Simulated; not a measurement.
# Ir: one candidate structure, part 2 of 2

Where does Ir go from the start given, Bi type (C2/m, No. 12)?

DFT PBE, scalar-relativistic, plane waves, PAW. The steps go on from the part before.

### 4 Relaxing cell and atoms

The input, input.yaml:

```yaml
crystal:
  lattice:
    - [-1.6729685534, 1.6729685534, 1.335547872]
    - [1.6729685534, -1.6729685534, 1.335547872]
    - [1.6729685534, 1.6729685534, -1.335547872]
  atoms:
    - { symbol: Ir, position: [0.5, 0.5, 0.0] }
basis:
  ecutwfc: 420
kpoints:
  mp_grid: { grid: [26, 26, 26] }
hamiltonian:
  xc: pbe
scf:
  occupations: { method: gaussian, width: 0.1 }
output:
  forces: true
  stress: true
  eigenvalues: true
relax:
  adjacent_minimum: "off"
  f_tol: 0.01
  max_steps: 80
  cell: { stress_tol: 0.05 }
```

What it wrote:

```text
Warning: RAYON_NUM_THREADS=1 ignored (pool sized by the plan → 1); use --threads N
Engine: dft, x86_64-unknown-linux-gnu
Pseudopotentials: kind: paw
Pseudopotential: Ir, paw, valence charge 17, recommended cutoff 420 eV (normal), Ir.paw
Functional definition: PBE
  parameter kappa = 0.804
  parameter beta = 0.06672455060314922
  exchange = pbe_x(kappa = kappa, mu = beta*pi^2/3)
  correlation = pbe_c(beta = beta)
Crystal: 1 atoms, lattice volume = 14.952 Å³
Basis set: ecut = 420 eV, 305 PW (Γ), exchange–correlation on 40×40×40 points (8 copies of the dense FFT grid, shifted against one another)
Bands: 13, of which v1, the nominal top of the filled ones, is band 9 counted from 1 (8 counted from 0)
Symmetry: 16 space group operations
Space group: I4/mmm (ITA 139), of the structure as read, at distance tolerance 2.5e-5 Å
k-points: 1330 of 17576
Non-local potential: Ir, projectors of the file, l = 0: 3, l = 1: 2, l = 2: 2, l = 3: 1
PAW form: soft (Blöchl's): semilocal exchange-correlation on the pseudo side does not see the compensation charge
PAW one-centre angular grid: Ir, 590 points (default); XC on 64 Gauss nodes
Initial density: superposition of atomic densities (neutral atoms: chi_scale 0, normalization atom), corrected by the library's trained network
Initial wavefunctions: pseudopotential atomic-orbital guess
Functional: x = pbe(κ = 0.804, μ = 0.2195149727645171), c = pbe(β = 0.06672455060314922)
SCF iter   1: F=—  HF=-11934.989494 eV  |F-HF|=—  |Δ(HF+E_count)|=         —  Δρ=9.20e-3  dr2=4.55e-3  ethr=1.77e-3  ⟨swp⟩=5.0  Hψ=87776  notcnv=0
preconditioner: auto → none  [metal: Δε(μ)=0.000 eV  Ē_g=13.606 eV  σ=0.100 eV  W_gap=0.00  n_scr=4 (ndim 8)  ℏωp=28.8 eV  f_vac=0.000  D(μ)=1.24/eV (n_scr^D=16)  sad-step TF]
SCF iter   2: F=—  HF=-11934.988802 eV  |F-HF|=—  |Δ(HF+E_count)|=   6.92e-4  Δρ=4.31e-3  dr2=9.15e-4  ethr=2.67e-5  ⟨swp⟩=1.0  Hψ=28059  notcnv=0
SCF iter   3: F=—  HF=-11934.988846 eV  |F-HF|=—  |Δ(HF+E_count)|=   4.39e-5  Δρ=4.72e-4  dr2=1.42e-5  ethr=5.38e-6  ⟨swp⟩=2.3  Hψ=26231  notcnv=0
SCF iter   4: F=—  HF=-11934.988851 eV  |F-HF|=—  |Δ(HF+E_count)|=   5.68e-6  Δρ=1.71e-4  dr2=3.97e-6  ethr=8.35e-8  ⟨swp⟩=2.3  Hψ=24490  notcnv=0
iter 5 did not close the SCF: its close was put off for the readings that it lacked (scf_convergence_deferred on its scf_iter line)
SCF iter   5: F=-11934.988850 eV  HF=-11934.988850 eV  |F-HF|=4.25e-9  |Δ(HF+E_count)|=   1.37e-6  Δρ=2.30e-5  dr2=1.95e-8  ethr=2.33e-8  ⟨swp⟩=2.2  Hψ=23713  notcnv=0
SCF iter   6: F=-11934.988850 eV  HF=-11934.988850 eV  |F-HF|=3.58e-10  |Δ(HF+E_count)|=   1.50e-9  Δρ=3.62e-6  dr2=4.36e-10  ethr=1.15e-10  ⟨swp⟩=3.2  Hψ=60743  notcnv=0
SCF 1 converged in 6 iterations: F = -11934.988850 eV  dr2 = 4.36e-10
relax step   1: F+E_penalty+E_count = -11934.98884986 eV  Δ(F+E_penalty+E_count) = +0.000e0 eV  max|allowed force component| = 0.000e0 eV/Å  Δτ_max = 0.0000 Å  P = +0.172 GPa  Ω = 14.952 Å³  (6 SCF iters, dr2 threshold 1.00e-7 eV, accepted)
Crystal: 1 atoms, lattice volume = 14.997 Å³
Initial density: handed on by an earlier stage of this run
Initial wavefunctions: those handed on with the density
iter 1 solved again at ethr=6.58e-8 eV; its pass at ethr=3.10e-3 eV (dr2=1.12e-5 eV) is discarded
SCF iter   1: F=—  HF=-11934.988747 eV  |F-HF|=—  |Δ(HF+E_count)|=         —  Δρ=5.27e-4  dr2=2.16e-5  ethr=6.58e-8  ⟨swp⟩=2.8  Hψ=123520  notcnv=0
eigensolver tolerance schedule calibrated: the retry pair's looser diagonalisation under-reported the residual by θ = 0.48 (0.10/decade); ethr = c·dr2/N_el runs at the constant in force after the calibration composes with the one it found (an armed cap, an earlier calibration), c = 9.4e-2
preconditioner: auto → none  [metal: Δε(μ)=0.003 eV  Ē_g=13.569 eV  σ=0.100 eV  W_gap=0.02  n_scr=4 (ndim 8)  ℏωp=28.8 eV  f_vac=0.000  D(μ)=1.22/eV (n_scr^D=16)]
SCF iter   2: F=—  HF=-11934.988742 eV  |F-HF|=—  |Δ(HF+E_count)|=   5.07e-6  Δρ=2.36e-4  dr2=1.88e-6  ethr=6.58e-8  ⟨swp⟩=2.1  Hψ=23811  notcnv=0
SCF iter   3: F=—  HF=-11934.988742 eV  |F-HF|=—  |Δ(HF+E_count)|=   1.25e-7  Δρ=8.02e-5  dr2=2.07e-7  ethr=1.04e-8  ⟨swp⟩=2.0  Hψ=24833  notcnv=0
SCF iter   4: F=-11934.988743 eV  HF=-11934.988743 eV  |F-HF|=3.60e-10  |Δ(HF+E_count)|=   4.12e-8  Δρ=1.35e-5  dr2=8.11e-9  ethr=5.52e-10  ⟨swp⟩=4.0  Hψ=51642  notcnv=0
SCF 2 converged in 4 iterations: F = -11934.988743 eV  dr2 = 8.11e-9
relax step   2: F+E_penalty+E_count = -11934.98874252 eV  Δ(F+E_penalty+E_count) = +1.073e-4 eV  max|allowed force component| = 0.000e0 eV/Å  Δτ_max = 0.0000 Å  P = -0.464 GPa  Ω = 14.997 Å³  energy of the carried Pulay correction = -9.390e-6 eV  (4 SCF iters, dr2 threshold 1.00e-7 eV, rejected (line search))
Crystal: 1 atoms, lattice volume = 14.967 Å³
iter 1 solved again at ethr=4.24e-8 eV; its pass at ethr=3.10e-3 eV (dr2=7.21e-6 eV) is discarded
SCF iter   1: F=—  HF=-11934.989024 eV  |F-HF|=—  |Δ(HF+E_count)|=         —  Δρ=2.86e-4  dr2=6.85e-6  ethr=4.24e-8  ⟨swp⟩=3.0  Hψ=117910  notcnv=0
preconditioner: auto → none  [metal: Δε(μ)=0.002 eV  Ē_g=13.587 eV  σ=0.100 eV  W_gap=0.01  n_scr=4 (ndim 8)  ℏωp=28.8 eV  f_vac=0.000  D(μ)=1.24/eV (n_scr^D=16)]
SCF iter   2: F=—  HF=-11934.989022 eV  |F-HF|=—  |Δ(HF+E_count)|=   2.06e-6  Δρ=1.25e-4  dr2=5.26e-7  ethr=4.03e-8  ⟨swp⟩=2.7  Hψ=24386  notcnv=0
SCF iter   3: F=—  HF=-11934.989023 eV  |F-HF|=—  |Δ(HF+E_count)|=   8.92e-7  Δρ=4.61e-5  dr2=6.37e-8  ethr=3.09e-9  ⟨swp⟩=2.0  Hψ=25073  notcnv=0
SCF iter   4: F=—  HF=-11934.989023 eV  |F-HF|=—  |Δ(HF+E_count)|=   1.31e-8  Δρ=7.42e-6  dr2=2.23e-9  ethr=3.75e-10  ⟨swp⟩=2.7  Hψ=26616  notcnv=0
SCF iter   5: F=—  HF=-11934.989023 eV  |F-HF|=—  |Δ(HF+E_count)|=  5.88e-10  Δρ=1.65e-6  dr2=8.64e-11  ethr=1.31e-11  ⟨swp⟩=2.6  Hψ=26384  notcnv=0
SCF iter   6: F=-11934.989023 eV  HF=-11934.989023 eV  |F-HF|=3.64e-12  |Δ(HF+E_count)|=  3.27e-11  Δρ=5.29e-8  dr2=8.31e-14  ethr=1.00e-12  ⟨swp⟩=5.0  Hψ=62997  notcnv=0
SCF 3 converged in 6 iterations: F = -11934.989023 eV  dr2 = 8.31e-14
relax step   3: F+E_penalty+E_count = -11934.98902270 eV  Δ(F+E_penalty+E_count) = -1.728e-4 eV  max|allowed force component| = 0.000e0 eV/Å  Δτ_max = 0.0000 Å  P = -0.009 GPa  Ω = 14.967 Å³  energy of the carried Pulay correction = -1.559e-6 eV  (6 SCF iters, accepted)
Initial wavefunctions: pseudopotential atomic-orbital guess (no wavefunctions were taken with the density)
iter 1 solved again at ethr=2.11e-8 eV; its pass at ethr=3.10e-3 eV (dr2=3.59e-6 eV) is discarded
SCF iter   1: F=—  HF=-11934.989019 eV  |F-HF|=—  |Δ(HF+E_count)|=         —  Δρ=1.18e-4  dr2=4.43e-8  ethr=2.11e-8  ⟨swp⟩=3.0  Hψ=133775  notcnv=0
preconditioner: auto → none  [metal: Δε(μ)=0.001 eV  Ē_g=13.587 eV  σ=0.100 eV  W_gap=0.00  n_scr=4 (ndim 8)  ℏωp=28.8 eV  f_vac=0.000  D(μ)=1.24/eV (n_scr^D=16)]
SCF iter   2: F=—  HF=-11934.989023 eV  |F-HF|=—  |Δ(HF+E_count)|=   4.62e-6  Δρ=5.91e-5  dr2=1.09e-8  ethr=2.61e-10  ⟨swp⟩=1.0  Hψ=17378  notcnv=0
SCF iter   3: F=—  HF=-11934.989024 eV  |F-HF|=—  |Δ(HF+E_count)|=   1.10e-6  Δρ=8.26e-7  dr2=3.65e-11  ethr=6.43e-11  ⟨swp⟩=1.0  Hψ=17290  notcnv=0
SCF iter   4: F=-11934.989024 eV  HF=-11934.989024 eV  |F-HF|=3.64e-12  |Δ(HF+E_count)|=  6.37e-11  Δρ=8.03e-8  dr2=2.44e-13  ethr=1.00e-12  ⟨swp⟩=5.1  Hψ=63585  notcnv=0
SCF 4 converged in 4 iterations: F = -11934.989024 eV  dr2 = 2.44e-13
relax step   4: F+E_penalty+E_count = -11934.98902441 eV  Δ(F+E_penalty+E_count) = -1.709e-6 eV  max|allowed force component| = 0.000e0 eV/Å  Δτ_max = 0.0000 Å  P = -0.009 GPa  Ω = 14.967 Å³  stress off target by 1.88e-2 GPa  SCF on the basis re-selected at this cell (its energy is not comparable with the rows above)  (4 SCF iters)
basis re-selected at this cell: Δ(F+E_penalty+E_count) = -1.709e-6 eV, ΔP = -0.000 GPa vs the last step (what re-selecting the basis moved, of the pressure what is left beyond the Pulay correction that the steps carried, after the strain that the cell walked since its last selection, with what the two solves' SCF thresholds leave and, on support functions, any second-order correction that the steps lacked; it is no measure of the basis error at this ecutwfc). This SCF's stress stands 1.88e-2 GPa from its target on what of the cell is left free (relax.cell.stress_tol is 5.00e-2 GPa) and its largest allowed force component is 0.00e0 eV/Å (relax.f_tol is 1.00e-2 eV/Å): within both
SCF converged after 4 iterations
Free energy (F): -11934.989024 eV
Harris-Foulkes:  -11934.989024 eV  (|F-HF|=3.64e-12)
Internal energy: -11934.982813 eV  (E = F + TS)
E sigma→0 (E₀):  -11934.985919 eV
Entropy (-TS):   -0.006211 eV (-6.211 meV/atom)
Fermi energy:    23.679012 eV
--- Per-component energies (eV) ---
  E_band       = -107.778261
  E_kinetic    = 622.320406
  E_local      = -1141.013519  (includes V_loc(G=0)·N_el)
  E_nonlocal   = 72.991108
  E_hartree    = 434.700196
  E_xc         = -267.523140
  E_vxc        = -299.488573  (∫ρ·V_xc dr)
  E_paw        = -9223.479878  (= ΣΔE_a)
  E_vpaw       = -231.988127  (= ΣTr[D̂ρ^β])
  E_aug_tail   = 0.000057  (compensation charges beyond the density's cutoff)
  E_ewald      = -2432.978044
  E_smearing   = -0.006211  (= −TS)
  E_closure    = 0.000000  (closes the sum)
  Σ components = -11934.989024   (vs F -11934.989024, Δ=0.00e0)
--- Forces (eV/Å), atoms counted from 1 ---
  atom   1  Ir     0.00000000     0.00000000     0.00000000
  max |Σ_I F_I| component: 4.19e-31 eV/Å
--- Stress (GPa, compression-positive) ---
       -0.004638      -0.000000       0.000000
       -0.000000      -0.004638       0.000000
        0.000000       0.000000      -0.018829
  P = ⅓ Tr σ = -0.0094 GPa (-0.094 kbar)
--- Band table (eV; the first three rows and the last of 1330) ---
  k-point 0: bands = ["-68.5960", "-25.2144", "-25.0758", "-25.0758", "13.5200", "19.0527", "20.8805", "21.6450", "21.6450", "24.4182", "38.7206", "38.7206", "44.2313"]
  k-point 1: bands = ["-68.5954", "-25.2163", "-25.0853", "-25.0751", "13.5755", "19.0694", "20.8549", "21.6298", "21.6894", "24.3917", "38.7487", "38.7780", "44.3075"]
  k-point 2: bands = ["-68.5935", "-25.2219", "-25.1131", "-25.0733", "13.7389", "19.1185", "20.7843", "21.5853", "21.8213", "24.3150", "38.7947", "38.9385", "44.5344"]
  k-point 1329: bands = ["-68.5105", "-25.5942", "-25.5942", "-25.4825", "16.7878", "17.0934", "25.1266", "25.1266", "25.8009", "29.3553", "29.3553", "36.7551", "36.9250"]
--- Relaxed structure (3 steps of the walk, 2 accepted, 1 SCFs on fresh bases) ---
  F+E_penalty+E_count = -11934.98902441 eV   max|allowed force component| = 0.000e0 eV/Å   (the final SCF, on the basis selected at the relaxed cell)
  cell:  # Å, volume = 14.9671 Å³
    - [-1.6754377267074667, 1.6754377267074667, 1.3329681895039105]
    - [1.6754377267074667, -1.6754377267074667, 1.3329681895039105]
    - [1.6754377267074667, 1.6754377267074667, -1.3329681895039105]
  atoms:
    - { symbol: Ir, position: [0.5, 0.5, 0.0] }
```

It took 51 s on 1 thread of an x86-64 CPU, shared host; peak memory 0.61 GiB.

The steps of the relaxation:

```
step  E - E(step 1) (eV/cell)  largest force component (eV/Å)  pressure (GPa)  volume (Å³)
   1                   0.0000                          0.0000            0.17        14.95
   2                   0.0001                          0.0000           -0.46        15.00
   3                  -0.0002                          0.0000           -0.01        14.97
   4                  -0.0002                          0.0000           -0.01        14.97
```

Step 1 is the start. Step 4 repeats the geometry before it on a plane-wave basis chosen anew for that cell, so its energy need not be comparable with the rows above.

Lengths and angles in the start's conventional setting:

|  | before | after | change |
| --- | --- | --- | --- |
| a (Å) | 3.346 | 3.351 | +0.1 % |
| b (Å) | 3.346 | 3.351 | +0.1 % |
| c (Å) | 2.671 | 2.666 | -0.2 % |
| volume (Å³/atom) | 14.95 | 14.97 | +0.1 % |
| shortest distance (Å) | 2.671 | 2.666 | -0.2 % |
| space group (0.01 Å) | I4/mmm | I4/mmm | same |

The run keeps the 16 symmetry operations of the start, so it could not have lowered the symmetry.

### 5 Results

What follows sums up all 2 parts. Changes of volume or cell count from the first structure of part 1.

| quantity | value |
| --- | --- |
| cell (conventional) | a = 3.351 Å, b = 3.351 Å, c = 2.666 Å, α = 90.00°, β = 90.00°, γ = 90.00° |
| space group | I4/mmm (No. 139) |
| volume | 14.97 Å³/atom |
| gap on the mesh | none (metal) |

What this shows: The structure ended in another space group than at the start: C2/m to I4/mmm. Spin-orbit coupling is left out for Ir.
